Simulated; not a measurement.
Run this with the DFT code, driven from Python and show what comes out.

`ch2alnsse_ip.py`:
```python
"""Vertical ionisation energy and electron affinity of CH2AlNSSe."""

import dft as az


def energy(molecule, charge=0, unpaired=0):
    calc = molecule.calculation().basis(gaussian="def2-SVPD").functional("pbe0")
    if charge:
        calc = calc.charge(charge)
    if unpaired:
        calc = calc.spin("collinear", total=unpaired)
    return calc.run(threads=1, pin="off").report["free_energy_ev"]

mol = (
    az.Crystal.molecule()
    .atom("N", (-1.4671, 0.8583, 0.8206))
    .atom("Al", (-0.2839, -0.4728, 0.3201))
    .atom("Se", (1.2531, -1.85, 0.8048))
    .atom("C", (1.4011, -0.9468, -0.9374))
    .atom("S", (2.0935, -0.5831, -2.1018))
    .atom("H", (-0.9471, 1.7416, 1.1089))
    .atom("H", (-1.9883, 1.1848, -0.0608))
)

# delta-SCF style differences, no relaxation
parent = energy(mol, 0, 0)
cation = energy(mol, 1, 1)
print(f"E(N)   = {parent:.5f} eV")
print(f"E(N-1) = {cation:.5f} eV  (1 unpaired)")
print(f"vertical ionisation energy {cation - parent:.3f} eV")
anion = energy(mol, -1, 1)
print(f"E(N+1) = {anion:.5f} eV  (1 unpaired)")
print(f"vertical electron affinity {parent - anion:.3f} eV" + ("" if anion < parent else " (unbound in this basis)"))
print(f"fundamental gap IP - EA = {cation + anion - 2 * parent:.3f} eV")
```

```console
$ python ch2alnsse_ip.py
E(N)   = -85306.91684 eV
E(N-1) = -85300.30598 eV  (1 unpaired)
vertical ionisation energy 6.611 eV
E(N+1) = -85307.62051 eV  (1 unpaired)
vertical electron affinity 0.704 eV
fundamental gap IP - EA = 5.907 eV
```

At this unrelaxed geometry removing an electron costs 6.61 eV and adding one releases 0.70 eV.

Total energies depend on the basis set; only differences at equal settings carry meaning. The geometry is a force-field or estimated start, not a minimum of this method, and the basis set is short of its limit. All parts are taken at fixed geometry, without zero-point energy. At an unrelaxed start these energies can be a whole eV from those at the minimum, and a small affinity can change sign. Wall time of the script: 56 s on 1 thread of Arm Neoverse V2 (shared host), peak memory 0.62 GiB.
